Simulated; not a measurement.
# LiOs: a closer look at a trial structure

Computed with an electronic-structure code (DFT PBE, scalar-relativistic, plane waves, PAW, unless a step's input says otherwise).

### 1 The starting structure

Symmetry: R-3m, No. 166, trigonal system. The conventional cell has a = 2.634 Å, b = 2.634 Å, c = 13.799 Å, α = 90.00°, β = 90.00°, γ = 120.00°. Around Li (site symmetry -3m) lie 6 Li at 2.63 Å and 6 Os at 2.76 Å. Os (site symmetry -3m) is surrounded by 6 Os at 2.63 Å and 6 Li at 2.76 Å.

As a file:

```xyz
2
Lattice="1.3169 0.7603 4.5997 -1.3169 0.7603 4.5997 0.0000 -1.5206 4.5997" Properties=species:S:1:pos:R:3 pbc="T T T"
Li    0.0000    0.0000    0.0000
Os    0.0000    0.0000    6.8996
```

It is the end of an earlier relaxation with the same method, from an invented guess; it needn't be the stable form of this composition. At a tolerance of 0.05 Å it has space group R-3m (No. 166); it has 13.82 Å³/atom, an uncorrected energy of +0.18 eV/atom over the elements.

### 2 Bands, states and charges

Contents of input.yaml:

```yaml
crystal:
  lattice:
    - [1.3169180663, 0.7603230001, 4.599706874]
    - [-1.3169180663, 0.7603230001, 4.599706874]
    - [0.0, -1.5206460001, 4.599706874]
  atoms:
    - { symbol: Li, position: [0.0, 0.0, 0.0] }
    - { symbol: Os, position: [0.5, 0.5, 0.5] }
basis:
  ecutwfc: 420
kpoints:
  mp_grid: { grid: [24, 24, 24] }
  band_path:
    path:
      - [[0.0, 0.0, 0.0], [0.5, 0.5, 0.5], [0.81511768, 0.18488232, 0.5]]
      - [[0.5, -0.18488232, 0.18488232], [0.5, 0.0, 0.0], [0.0, 0.0, 0.0], [0.34244116, -0.34244116, 0.0]]
      - [[0.65755884, 0.0, 0.34244116], [0.5, 0.0, 0.5], [0.0, 0.0, 0.0]]
    npoints: 14
hamiltonian:
  xc: pbe
scf:
  occupations: { method: gaussian, width: 0.1 }
  n_extra_bands: 6
output:
  forces: true
  stress: true
  eigenvalues: true
  populations: true
  dos: { projected: true, de: 0.02, nscf_kmesh: { grid: [29, 29, 29] } }
  bader: true
  write_density: true
  write_potential: true
  elf: true
  volumetric_format: npy
```

On the command line:

```sh
> dft run input.yaml --threads 1 --pin off --max-ram 2048MiB --backend cpu --events-out ev --progress --plain --runs-dir out
```

Q: Estimate wall time and peak memory on 1 thread of Arm Neoverse V1, shared host.

About 87 s, with a peak of 0.9 GiB.
